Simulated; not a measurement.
# RaTe (WC type): a single-point run

The task is a single-point run on RaTe (WC type). The structure is shown as the input types it.

Computed with an electronic-structure code (DFT PBEsol, scalar-relativistic, plane waves, PAW, unless a step's input says otherwise).

## (1) Starting point

Symmetry: P-6m2, No. 187, hexagonal system. The conventional cell has a = 9.155 Å, b = 9.155 Å, c = 8.415 Å, α = 90.00°, β = 90.00°, γ = 120.00°.

Coordinates:

```
CELL_PARAMETERS angstrom
9.15514 0.00000 0.00000
-4.57757 7.92858 0.00000
0.00000 0.00000 8.41512
ATOMIC_POSITIONS crystal
Ra 0.00000 0.00000 0.00000
Te 0.66667 0.33333 0.50000
```

## (2) The run

input.yaml

```yaml
crystal:
  lattice:
    - [9.1551388, 0.0, 0.0]
    - [-4.5775694, 7.92858277, 0.0]
    - [0.0, 0.0, 8.41512481]
  atoms:
    - { symbol: Ra, position: [-3.700743415525e-17, 0.0, 0.0] }
    - { symbol: Te, position: [0.6666666666667, 0.3333333333333, 0.5] }
basis:
  ecutwfc: 600
  ecutrho_ratio: 5
kpoints:
  mp_grid: { grid: [6, 6, 6] }
hamiltonian:
  xc: pbesol
scf:
  occupations: { method: gaussian, width: 0.05 }
  max_iter: 60
output:
  forces: true
  stress: true
```

Run with:

```console
> dft run input.yaml --threads 4 --pin off --max-ram 4096MiB --backend cpu --events-out ev --progress --plain --runs-dir out
```

**Question.** How will this run end, and is anything wrong with its input?

The run converged and reported no error. That alone doesn't make the input a sound one.

Lengths in bohr were typed where ångström are read, so every distance is 1.89 times too long and the bonds are broken. The shortest distance in the input is 6.76 Å, between atoms 1 (Ra) and 2 (Te).

What to do: convert the lengths to the unit that the input reads.

Timing: the run behind this (2 atoms in its input) took 29 s of wall time on 4 threads of Arm Neoverse V1, with a peak memory of 2.3 GiB. The host was shared with other jobs. The program was a development build.
